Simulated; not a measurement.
# Si2Sn: the cell at several levels of theory, part 2 of 2

The system is Si2Sn, ordered on the diamond lattice (P-3m1) with 6 atoms a cell, a generated structure that needn't be the ground state.

Plane waves. Earlier steps stand in the parts before.

## 3. Relaxing with r2SCAN

It starts from the cell of step 2.

Contents of input.yaml:

```yaml
crystal:
  lattice:
    - [4.1464096085, 0.0, 0.0]
    - [-2.0732048043, 3.5908960554, 0.0]
    - [0.0, 0.0, 10.1979922863]
  atoms:
    - { symbol: Si, position: [0.0, 0.0, 0.884827885] }
    - { symbol: Si, position: [0.6666666667, 0.3333333333, 0.5340792136] }
    - { symbol: Sn, position: [0.3333333333, 0.6666666667, 0.2079832912] }
    - { symbol: Sn, position: [0.6666666667, 0.3333333333, 0.7920167088] }
    - { symbol: Si, position: [0.3333333333, 0.6666666667, 0.4659207864] }
    - { symbol: Si, position: [0.0, 0.0, 0.115172115] }
kpoints:
  mp_grid: { grid: [6, 6, 2] }
hamiltonian:
  xc: r2scan
scf:
  occupations: { method: fermi_dirac, width: 0.02 }
relax:
  f_tol: 0.005
  cell: {}
output:
  write_density: true
  write_potential: true
  elf: true
  volumetric_format: npy
```

The run is started by

```sh
dft run input.yaml --threads 4 --pin off --max-ram 6451MiB --backend cpu --events-out ev --progress --plain --runs-dir out
```

The log of the run:

```text
Warning: RAYON_NUM_THREADS=4 ignored (pool sized by the plan → 4); use --threads N
Engine: dft, aarch64-unknown-linux-gnu
Pseudopotentials: kind: paw
Pseudopotential: Si, paw, valence charge 4, recommended cutoff 500 eV (meta_gga), Si.paw
Pseudopotential: Sn, paw, valence charge 14, recommended cutoff 500 eV (meta_gga), Sn.paw
Functional definition: r2SCAN
  parameter k0 = 0.174
  parameter k1 = 0.065
  parameter a1 = 4.9479
  exchange = r2scan_x(k0 = k0, k1 = k1, a1 = a1)
  correlation = r2scan_c
Crystal: 6 atoms, lattice volume = 151.841 Å³
Basis set: ecut = 500 eV, 3823 PW (Γ), exchange–correlation on 128×128×300 points (64 copies of the dense FFT grid, shifted against one another)
Bands: 28, of which v1, the nominal top of the filled ones, is band 22 counted from 1 (21 counted from 0)
Symmetry: 12 space group operations
Space group: P-3m1 (ITA 164), of the structure as read, at distance tolerance 5.3e-5 Å
k-points: 14 of 72
Non-local potential: Si, projectors of the file, l = 0: 2, l = 1: 2, l = 2: 2
Non-local potential: Sn, projectors of the file, l = 0: 2, l = 1: 2, l = 2: 2, l = 3: 2
PAW form: soft (Blöchl's): semilocal exchange-correlation on the pseudo side does not see the compensation charge
PAW frozen core: Si, regenerated for the run's functional (the file was generated under x = pbe(κ = 0.804, μ = 0.2195149727645171), c = pbe(β = 0.06672455060314922))
PAW frozen core: Sn, regenerated for the run's functional (the file was generated under x = pbe(κ = 0.804, μ = 0.2195149727645171), c = pbe(β = 0.06672455060314922))
PAW one-centre angular grid: Si, 302 points (default); XC on 160 Gauss nodes
PAW one-centre angular grid: Sn, 590 points (default); XC on 249 of its mesh's 2787 points in the sphere
Initial density: superposition of atomic densities (neutral atoms: chi_scale 0, normalization atom), corrected by the library's trained network
Initial wavefunctions: pseudopotential atomic-orbital guess
Functional: x = r2scan, c = r2scan; τ floored in thin density (d = 2e-4 eV/Å³)
SCF iter   1: F=—  HF=-14632.508776 eV  |F-HF|=—  |Δ(HF+E_count)|=         —  Δρ=4.41e-3  dr2=5.94e-2  dr2_τ=2.38e-2  ethr=1.77e-3  ⟨swp⟩=7.6  Hψ=2016  notcnv=0
preconditioner: auto → Resta (q_TF=auto, 2.219 Å⁻¹)  ε∞=4.6  [insulator: Δε(μ)=0.297 eV  Ē_g=7.793 eV  σ=0.020 eV  W_gap=1.00  n_scr=36 (ndim 8)  ℏωp=14.8 eV  f_vac=0.002  D(μ)=0.00/eV (n_scr^D=0)  ε∞_Penn≈4.6]
SCF iter   2: F=—  HF=-14632.529655 eV  |F-HF|=—  |Δ(HF+E_count)|=   2.09e-2  Δρ=2.19e-3  dr2=1.28e-2  dr2_τ=4.87e-5  ethr=1.35e-4  ⟨swp⟩=3.7  Hψ=876  notcnv=0  defer=17
SCF iter   3: F=—  HF=-14632.527054 eV  |F-HF|=—  |Δ(HF+E_count)|=   2.60e-3  Δρ=7.31e-4  dr2=8.49e-4  dr2_τ=1.22e-5  ethr=2.90e-5  ⟨swp⟩=2.9  Hψ=585  notcnv=0  defer=17
SCF iter   4: F=—  HF=-14632.526973 eV  |F-HF|=—  |Δ(HF+E_count)|=   8.10e-5  Δρ=2.13e-4  dr2=7.28e-5  dr2_τ=1.17e-6  ethr=1.93e-6  ⟨swp⟩=2.9  Hψ=682  notcnv=0  defer=17
SCF iter   5: F=—  HF=-14632.527013 eV  |F-HF|=—  |Δ(HF+E_count)|=   3.94e-5  Δρ=6.41e-5  dr2=1.28e-5  dr2_τ=1.66e-7  ethr=1.65e-7  ⟨swp⟩=2.7  Hψ=561  notcnv=0  defer=17
SCF iter   6: F=—  HF=-14632.527017 eV  |F-HF|=—  |Δ(HF+E_count)|=   4.44e-6  Δρ=1.90e-5  dr2=1.51e-6  dr2_τ=1.43e-8  ethr=2.92e-8  ⟨swp⟩=2.5  Hψ=566  notcnv=0  defer=17
SCF iter   7: F=-14632.527017 eV  HF=-14632.527017 eV  |F-HF|=2.15e-8  |Δ(HF+E_count)|=   1.60e-7  Δρ=4.66e-6  dr2=5.60e-8  dr2_τ=2.35e-9  ethr=2.27e-10  ⟨swp⟩=7.2  Hψ=2772  notcnv=0
SCF 1 converged in 7 iterations: F = -14632.527017 eV  dr2 = 5.60e-8
relax step   1: F+E_penalty+E_count = -14632.52701728 eV  Δ(F+E_penalty+E_count) = +0.000e0 eV  max|allowed force component| = 8.005e-2 eV/Å  Δτ_max = 0.0000 Å  P = -1.552 GPa  Ω = 151.841 Å³  (7 SCF iters, dr2 threshold 1.00e-7 eV, accepted)
Crystal: 6 atoms, lattice volume = 147.295 Å³
Basis set: ecut = 500 eV, 3751 PW (Γ), exchange–correlation on 128×128×300 points (64 copies of the dense FFT grid, shifted against one another)
Initial density: handed on by an earlier stage of this run
Initial wavefunctions: those handed on with the density
iter 1 solved again at ethr=9.24e-6 eV; its pass at ethr=3.10e-3 eV (dr2=4.06e-3 eV) is discarded
SCF iter   1: F=—  HF=-14632.517739 eV  |F-HF|=—  |Δ(HF+E_count)|=         —  Δρ=1.34e-3  dr2=4.07e-3  dr2_τ=7.37e-3  ethr=9.24e-6  ⟨swp⟩=2.6  Hψ=2521  notcnv=0
preconditioner: auto → Resta (q_TF=auto, 2.231 Å⁻¹)  ε∞=4.6  [insulator: Δε(μ)=0.268 eV  Ē_g=7.920 eV  σ=0.020 eV  W_gap=1.00  n_scr=36 (ndim 8)  ℏωp=15.0 eV  f_vac=0.000  D(μ)=0.01/eV (n_scr^D=0)  ε∞_Penn≈4.6]
SCF iter   2: F=—  HF=-14632.539450 eV  |F-HF|=—  |Δ(HF+E_count)|=   2.17e-2  Δρ=1.01e-3  dr2=2.29e-3  dr2_τ=7.55e-6  ethr=9.24e-6  ⟨swp⟩=2.9  Hψ=681  notcnv=0
SCF iter   3: F=—  HF=-14632.539360 eV  |F-HF|=—  |Δ(HF+E_count)|=   9.01e-5  Δρ=3.12e-4  dr2=3.65e-4  dr2_τ=1.01e-5  ethr=5.19e-6  ⟨swp⟩=2.0  Hψ=632  notcnv=0
SCF iter   4: F=—  HF=-14632.539312 eV  |F-HF|=—  |Δ(HF+E_count)|=   4.79e-5  Δρ=2.01e-4  dr2=8.99e-5  dr2_τ=8.03e-7  ethr=8.30e-7  ⟨swp⟩=1.9  Hψ=442  notcnv=0
SCF iter   5: F=—  HF=-14632.539298 eV  |F-HF|=—  |Δ(HF+E_count)|=   1.43e-5  Δρ=3.73e-5  dr2=3.78e-6  dr2_τ=5.78e-8  ethr=2.04e-7  ⟨swp⟩=2.1  Hψ=538  notcnv=0
SCF iter   6: F=-14632.539299 eV  HF=-14632.539299 eV  |F-HF|=3.98e-8  |Δ(HF+E_count)|=   9.10e-7  Δρ=8.61e-6  dr2=1.48e-7  dr2_τ=6.86e-9  ethr=1.36e-9  ⟨swp⟩=7.9  Hψ=2792  notcnv=0
SCF 2 converged in 6 iterations: F = -14632.539299 eV  dr2 = 1.48e-7
relax step   2: F+E_penalty+E_count = -14632.53929871 eV  Δ(F+E_penalty+E_count) = -1.228e-2 eV  max|allowed force component| = 1.591e-1 eV/Å  Δτ_max = 0.0121 Å  P = +0.652 GPa  Ω = 147.295 Å³  energy of the carried Pulay correction = +1.821e-4 eV  (6 SCF iters, dr2 threshold 6.00e-7 eV, accepted)
Crystal: 6 atoms, lattice volume = 148.398 Å³
Basis set: ecut = 500 eV, 3787 PW (Γ), exchange–correlation on 128×128×300 points (64 copies of the dense FFT grid, shifted against one another)
iter 1 solved again at ethr=4.87e-6 eV; its pass at ethr=3.10e-3 eV (dr2=2.14e-3 eV) is discarded
SCF iter   1: F=—  HF=-14632.540958 eV  |F-HF|=—  |Δ(HF+E_count)|=         —  Δρ=6.73e-4  dr2=2.11e-3  dr2_τ=2.28e-3  ethr=4.87e-6  ⟨swp⟩=2.6  Hψ=2381  notcnv=0
preconditioner: auto → Resta (q_TF=auto, 2.228 Å⁻¹)  ε∞=4.6  [insulator: Δε(μ)=0.216 eV  Ē_g=7.868 eV  σ=0.020 eV  W_gap=0.99  n_scr=36 (ndim 8)  ℏωp=14.9 eV  f_vac=0.001  D(μ)=0.02/eV (n_scr^D=0)  ε∞_Penn≈4.6]
SCF iter   2: F=—  HF=-14632.544467 eV  |F-HF|=—  |Δ(HF+E_count)|=   3.51e-3  Δρ=4.82e-4  dr2=5.13e-4  dr2_τ=2.54e-6  ethr=4.80e-6  ⟨swp⟩=2.2  Hψ=638  notcnv=0
SCF iter   3: F=—  HF=-14632.544440 eV  |F-HF|=—  |Δ(HF+E_count)|=   2.75e-5  Δρ=1.38e-4  dr2=4.95e-5  dr2_τ=1.04e-6  ethr=1.17e-6  ⟨swp⟩=2.1  Hψ=506  notcnv=0
SCF iter   4: F=—  HF=-14632.544439 eV  |F-HF|=—  |Δ(HF+E_count)|=   1.63e-7  Δρ=4.12e-5  dr2=3.33e-6  dr2_τ=1.74e-8  ethr=1.13e-7  ⟨swp⟩=2.3  Hψ=551  notcnv=0
SCF iter   5: F=-14632.544440 eV  HF=-14632.544440 eV  |F-HF|=5.07e-8  |Δ(HF+E_count)|=   6.41e-7  Δρ=1.04e-5  dr2=3.18e-7  dr2_τ=5.64e-9  ethr=1.36e-9  ⟨swp⟩=10.0  Hψ=2855  notcnv=0
SCF 3 converged in 5 iterations: F = -14632.544440 eV  dr2 = 3.18e-7
relax step   3: F+E_penalty+E_count = -14632.54443994 eV  Δ(F+E_penalty+E_count) = -5.141e-3 eV  max|allowed force component| = 4.394e-2 eV/Å  Δτ_max = 0.0125 Å  P = +0.020 GPa  Ω = 148.398 Å³  energy of the carried Pulay correction = +1.374e-4 eV  (5 SCF iters, dr2 threshold 6.00e-7 eV, accepted)
Crystal: 6 atoms, lattice volume = 148.533 Å³
iter 1 solved again at ethr=4.18e-7 eV; its pass at ethr=3.10e-3 eV (dr2=1.84e-4 eV) is discarded
SCF iter   1: F=—  HF=-14632.544195 eV  |F-HF|=—  |Δ(HF+E_count)|=         —  Δρ=2.53e-4  dr2=1.80e-4  dr2_τ=4.18e-4  ethr=4.18e-7  ⟨swp⟩=2.7  Hψ=2172  notcnv=0
preconditioner: auto → Resta (q_TF=auto, 2.228 Å⁻¹)  ε∞=4.6  [insulator: Δε(μ)=0.194 eV  Ē_g=7.866 eV  σ=0.020 eV  W_gap=0.98  n_scr=36 (ndim 8)  ℏωp=14.9 eV  f_vac=0.001  D(μ)=0.03/eV (n_scr^D=0)  ε∞_Penn≈4.6]
SCF iter   2: F=—  HF=-14632.544677 eV  |F-HF|=—  |Δ(HF+E_count)|=   4.82e-4  Δρ=1.79e-4  dr2=5.24e-5  dr2_τ=3.40e-7  ethr=4.08e-7  ⟨swp⟩=2.1  Hψ=569  notcnv=0
SCF iter   3: F=—  HF=-14632.544685 eV  |F-HF|=—  |Δ(HF+E_count)|=   7.81e-6  Δρ=4.09e-5  dr2=4.30e-6  dr2_τ=2.12e-7  ethr=1.19e-7  ⟨swp⟩=2.7  Hψ=560  notcnv=0
SCF iter   4: F=—  HF=-14632.544684 eV  |F-HF|=—  |Δ(HF+E_count)|=   6.68e-7  Δρ=1.41e-5  dr2=4.02e-7  dr2_τ=3.97e-9  ethr=9.77e-9  ⟨swp⟩=2.9  Hψ=731  notcnv=0
SCF iter   5: F=-14632.544684 eV  HF=-14632.544684 eV  |F-HF|=1.97e-8  |Δ(HF+E_count)|=   5.30e-8  Δρ=5.42e-6  dr2=7.71e-8  dr2_τ=1.51e-9  ethr=2.74e-10  ⟨swp⟩=9.0  Hψ=2392  notcnv=0
SCF 4 converged in 5 iterations: F = -14632.544684 eV  dr2 = 7.71e-8
relax step   4: F+E_penalty+E_count = -14632.54468390 eV  Δ(F+E_penalty+E_count) = -2.440e-4 eV  max|allowed force component| = 5.841e-3 eV/Å  Δτ_max = 0.0045 Å  P = -0.019 GPa  Ω = 148.533 Å³  energy of the carried Pulay correction = +1.320e-4 eV  (5 SCF iters, dr2 threshold 1.21e-7 eV, accepted)
Crystal: 6 atoms, lattice volume = 148.488 Å³
iter 1 solved again at ethr=9.08e-9 eV; its pass at ethr=3.10e-3 eV (dr2=4.00e-6 eV) is discarded
SCF iter   1: F=—  HF=-14632.544682 eV  |F-HF|=—  |Δ(HF+E_count)|=         —  Δρ=4.58e-5  dr2=3.77e-6  dr2_τ=1.15e-5  ethr=9.08e-9  ⟨swp⟩=2.5  Hψ=2257  notcnv=0
preconditioner: auto → Resta (q_TF=auto, 2.228 Å⁻¹)  ε∞=4.6  [insulator: Δε(μ)=0.203 eV  Ē_g=7.869 eV  σ=0.020 eV  W_gap=0.99  n_scr=36 (ndim 8)  ℏωp=14.9 eV  f_vac=0.001  D(μ)=0.03/eV (n_scr^D=0)  ε∞_Penn≈4.6]
SCF iter   2: F=—  HF=-14632.544697 eV  |F-HF|=—  |Δ(HF+E_count)|=   1.53e-5  Δρ=3.23e-5  dr2=1.41e-6  dr2_τ=1.02e-8  ethr=8.56e-9  ⟨swp⟩=3.0  Hψ=794  notcnv=0
SCF iter   3: F=—  HF=-14632.544697 eV  |F-HF|=—  |Δ(HF+E_count)|=   4.26e-8  Δρ=7.26e-6  dr2=1.09e-7  dr2_τ=6.70e-9  ethr=3.21e-9  ⟨swp⟩=2.4  Hψ=566  notcnv=0
SCF iter   4: F=—  HF=-14632.544697 eV  |F-HF|=—  |Δ(HF+E_count)|=   1.61e-8  Δρ=2.75e-6  dr2=1.38e-8  dr2_τ=9.01e-11  ethr=2.48e-10  ⟨swp⟩=3.0  Hψ=761  notcnv=0
SCF iter   5: F=—  HF=-14632.544697 eV  |F-HF|=—  |Δ(HF+E_count)|=  3.33e-10  Δρ=1.18e-6  dr2=3.28e-9  dr2_τ=3.93e-11  ethr=3.14e-11  ⟨swp⟩=1.8  Hψ=405  notcnv=0
SCF iter   6: F=-14632.544697 eV  HF=-14632.544697 eV  |F-HF|=6.00e-11  |Δ(HF+E_count)|=  6.55e-11  Δρ=1.64e-7  dr2=1.27e-10  dr2_τ=1.92e-12  ethr=4.85e-12  ⟨swp⟩=7.9  Hψ=2151  notcnv=0
SCF 5 converged in 6 iterations: F = -14632.544697 eV  dr2 = 1.27e-10
relax step   5: F+E_penalty+E_count = -14632.54469709 eV  Δ(F+E_penalty+E_count) = -1.319e-5 eV  max|allowed force component| = 2.439e-4 eV/Å  Δτ_max = 0.0007 Å  P = -0.001 GPa  Ω = 148.488 Å³  energy of the carried Pulay correction = +1.338e-4 eV  (6 SCF iters, dr2 threshold 2.13e-9 eV, accepted)
Initial wavefunctions: pseudopotential atomic-orbital guess (no wavefunctions were taken with the density)
iter 1 solved again at ethr=8.09e-7 eV; its pass at ethr=3.10e-3 eV (dr2=3.56e-4 eV) is discarded
SCF iter   1: F=—  HF=-14632.544547 eV  |F-HF|=—  |Δ(HF+E_count)|=         —  Δρ=7.59e-6  dr2=9.53e-9  dr2_τ=2.63e-8  ethr=8.09e-7  ⟨swp⟩=3.1  Hψ=3019  notcnv=0
eigensolver tolerance schedule: the retry pair's looser diagonalisation over-reported the residual by 37359.84 of it (diagonalisation noise at an unbounded share of the residual, at the tolerance the schedule requests for it); recorded, not acted on — ethr = c·dr2/N_el stays at c = 1.0e-1
preconditioner: auto → Resta (q_TF=auto, 2.228 Å⁻¹)  ε∞=4.6  [insulator: Δε(μ)=0.202 eV  Ē_g=7.868 eV  σ=0.020 eV  W_gap=0.99  n_scr=36 (ndim 8)  ℏωp=14.9 eV  f_vac=0.001  D(μ)=0.03/eV (n_scr^D=0)  ε∞_Penn≈4.6]
SCF iter   2: F=—  HF=-14632.544562 eV  |F-HF|=—  |Δ(HF+E_count)|=   1.57e-5  Δρ=4.00e-6  dr2=2.88e-9  dr2_τ=6.99e-10  ethr=2.17e-11  ⟨swp⟩=4.0  Hψ=1152  notcnv=0
SCF iter   3: F=—  HF=-14632.544562 eV  |F-HF|=—  |Δ(HF+E_count)|=   3.26e-8  Δρ=1.52e-6  dr2=4.63e-10  dr2_τ=1.09e-10  ethr=6.54e-12  ⟨swp⟩=2.0  Hψ=700  notcnv=0
SCF iter   4: F=-14632.544562 eV  HF=-14632.544562 eV  |F-HF|=8.02e-10  |Δ(HF+E_count)|=   5.08e-9  Δρ=5.88e-7  dr2=5.37e-11  dr2_τ=1.66e-11  ethr=1.00e-12  ⟨swp⟩=5.8  Hψ=2171  notcnv=0
SCF 6 converged in 4 iterations: F = -14632.544562 eV  dr2 = 5.37e-11
relax step   6: F+E_penalty+E_count = -14632.54456235 eV  Δ(F+E_penalty+E_count) = +1.347e-4 eV  max|allowed force component| = 2.310e-4 eV/Å  Δτ_max = 0.0000 Å  P = -0.000 GPa  Ω = 148.488 Å³  stress off target by 1.50e-3 GPa  SCF on the basis re-selected at this cell (its energy is not comparable with the rows above)  (4 SCF iters)
basis re-selected at this cell: Δ(F+E_penalty+E_count) = +1.347e-4 eV, ΔP = +0.000 GPa vs the last step (what re-selecting the basis moved, of the pressure what is left beyond the Pulay correction that the steps carried, after the strain that the cell walked since its last selection, with what the two solves' SCF thresholds leave and, on support functions, any second-order correction that the steps lacked; it is no measure of the basis error at this ecutwfc). This SCF's stress stands 1.50e-3 GPa from its target on what of the cell is left free (relax.cell.stress_tol is 5.00e-2 GPa) and its largest allowed force component is 2.31e-4 eV/Å (relax.f_tol is 5.00e-3 eV/Å): within both
SCF converged after 4 iterations
Free energy (F): -14632.544562 eV
Harris-Foulkes:  -14632.544562 eV  (|F-HF|=8.02e-10)
Internal energy: -14632.544492 eV  (E = F + TS)
E sigma→0 (E₀):  -14632.544527 eV
Entropy (-TS):   -0.000070 eV (-0.012 meV/atom)
Fermi energy:    7.337356 eV
--- Per-component energies (eV) ---
  E_band       = -255.933559
  E_kinetic    = 533.697850
  E_local      = -2752.237403  (includes V_loc(G=0)·N_el)
  E_nonlocal   = 34.571398
  E_hartree    = 1529.113031
  E_xc         = -952.420263
  E_vxc        = -404.378853  (∫ρ·V_xc dr)
  E_paw        = -10401.877290  (= ΣΔE_a)
  E_vpaw       = -746.683259  (= ΣTr[D̂ρ^β])
  E_aug_tail   = 0.000017  (compensation charges beyond the density's cutoff)
  E_vtau       = 20.870739  (kinetic-family band-sum trace: ∫τ·v_τ [+ j·A + Jᵃ·Aᵃ] dr)
  E_ewald      = -2624.556740
  E_core_change = 1.164908  (= ΣΔE_core)
  E_smearing   = -0.000070  (= −TS)
  E_closure    = 0.000000  (closes the sum)
  Σ components = -14632.544562   (vs F -14632.544562, Δ=0.00e0)
--- Forces (eV/Å), atoms counted from 1 ---
  atom   1  Si     0.00000000     0.00000000    -0.00013716
  atom   2  Si     0.00000000     0.00000000     0.00023096
  atom   3  Sn     0.00000000     0.00000000     0.00016563
  atom   4  Sn    -0.00000000    -0.00000000    -0.00016563
  atom   5  Si    -0.00000000    -0.00000000    -0.00023096
  atom   6  Si    -0.00000000    -0.00000000     0.00013716
  max |Σ_I F_I| component: 2.31e-17 eV/Å
--- Stress (GPa, compression-positive) ---
       -0.001485       0.000000      -0.000000
        0.000000      -0.001485      -0.000000
       -0.000000      -0.000000       0.001495
  P = ⅓ Tr σ = -0.0005 GPa (-0.005 kbar)
--- Band table (eV; the first three rows and the last of 14) ---
  k-point 0: bands = ["-14.9460", "-14.9443", "-14.9431", "-14.9431", "-14.9423", "-14.9423", "-14.8806", "-14.8806", "-14.8794", "-14.8794", "-5.0345", "-3.8984", "-3.5859", "1.3078", "1.5737", "5.3306", "5.3306", "6.0550", "6.0550", "6.8494", "7.2319", "7.2319", "7.4336", "8.5281", "8.9742", "9.2185", "9.2185", "9.6336"]
  k-point 1: bands = ["-14.9452", "-14.9451", "-14.9431", "-14.9431", "-14.9422", "-14.9422", "-14.8806", "-14.8806", "-14.8795", "-14.8795", "-4.7161", "-4.6831", "-2.8668", "-0.0898", "4.0796", "4.5552", "5.2974", "5.2974", "6.2128", "6.2128", "6.9842", "6.9842", "7.4603", "8.6051", "9.4324", "9.5763", "9.5763", "10.4095"]
  k-point 2: bands = ["-14.9493", "-14.9481", "-14.9382", "-14.9380", "-14.9371", "-14.9366", "-14.8825", "-14.8816", "-14.8789", "-14.8777", "-4.7340", "-3.6135", "-3.2806", "1.3049", "1.5214", "3.7207", "4.4776", "4.8215", "5.0549", "5.6903", "6.3888", "6.5852", "8.3904", "9.2859", "9.4106", "9.7166", "10.1410", "10.2691"]
  k-point 13: bands = ["-14.9510", "-14.9473", "-14.9303", "-14.9303", "-14.9241", "-14.9241", "-14.8798", "-14.8787", "-14.8784", "-14.8784", "-2.1590", "-1.9744", "-1.9744", "-0.1832", "-0.1832", "0.0883", "2.7076", "3.1942", "3.1942", "4.0253", "4.2481", "4.2481", "10.0958", "10.0958", "10.0993", "10.4034", "10.6100", "10.6100"]
--- Relaxed structure (5 steps of the walk, 5 accepted, 1 SCFs on fresh bases) ---
  F+E_penalty+E_count = -14632.54456235 eV   max|allowed force component| = 2.310e-4 eV/Å   (the final SCF, on the basis selected at the relaxed cell)
  cell:  # Å, volume = 148.4879 Å³
    - [4.118794277528961, 2.8675239425332626e-11, -2.0714125015198072e-18]
    - [-2.059397138789314, 3.5669804772877165, -6.355568816477878e-33]
    - [-5.094588018757914e-18, -2.94136176408744e-18, 10.106950923513336]
  atoms:
    - { symbol: Si, position: [-3.6392846669405916e-20, -1.8196423334703536e-20, 0.8844816147285781] }
    - { symbol: Si, position: [0.6666666666666667, 0.33333333333333326, 0.5344215723593982] }
    - { symbol: Sn, position: [0.33333333333333326, 0.6666666666666665, 0.20761411888171635] }
    - { symbol: Sn, position: [0.6666666666666667, 0.33333333333333326, 0.7923858811182833] }
    - { symbol: Si, position: [0.33333333333333326, 0.6666666666666665, 0.4655784276406017] }
    - { symbol: Si, position: [3.6392846669406084e-20, 1.8196423334703788e-20, 0.11551838527142179] }
```

Run time: 13 s. Hardware: 4 threads of Arm Neoverse V2, shared host; peak memory 0.71 GiB.

Ionic steps:

```
step  energy change (meV/atom)  largest force (eV/Å)  pressure (GPa)  volume (Å³/atom)
   1                       0.0                0.0801           -1.55            25.307
   2                      -2.0                0.1591            0.65            24.549
   3                      -2.9                0.0439            0.02            24.733
   4                      -2.9                0.0058           -0.02            24.755
   5                      -2.9                0.0002            0.00            24.748
   6                      -2.9                0.0002            0.00            24.748
```

The table lists every geometry solved, with passes on a fresh basis, whose energies don't compare exactly with the rows above.

|  | before | after | change |
| --- | --- | --- | --- |
| a (Å) | 4.146 | 4.119 | -0.67 % |
| c (Å) | 10.198 | 10.107 | -0.89 % |
| volume (Å³/atom) | 25.307 | 24.748 | -2.21 % |
| shortest distance (Å) | 2.349 | 2.335 | -0.59 % |
| space group | P-3m1 | P-3m1 | same |

## 4. All levels compared

This closing draws on all 2 parts.

| level | a (Å) | c (Å) | volume (Å³/atom) | space group | SCF geometries |
| --- | --- | --- | --- | --- | --- |
| PBE | 4.146 | 10.198 | 25.307 | P-3m1 | 7 |
| r2SCAN | 4.119 | 10.107 | 24.748 | P-3m1 | 6 |

**Reading.** From the start to the first minimum the volume moved by +17.9 %. The volume runs from r2SCAN (least) to PBE (most), a spread of 2.3 %, or 0.7 % in length if all axes shared it alike. The meshes differ: PBE 12×12×4, r2SCAN 6×6×2.
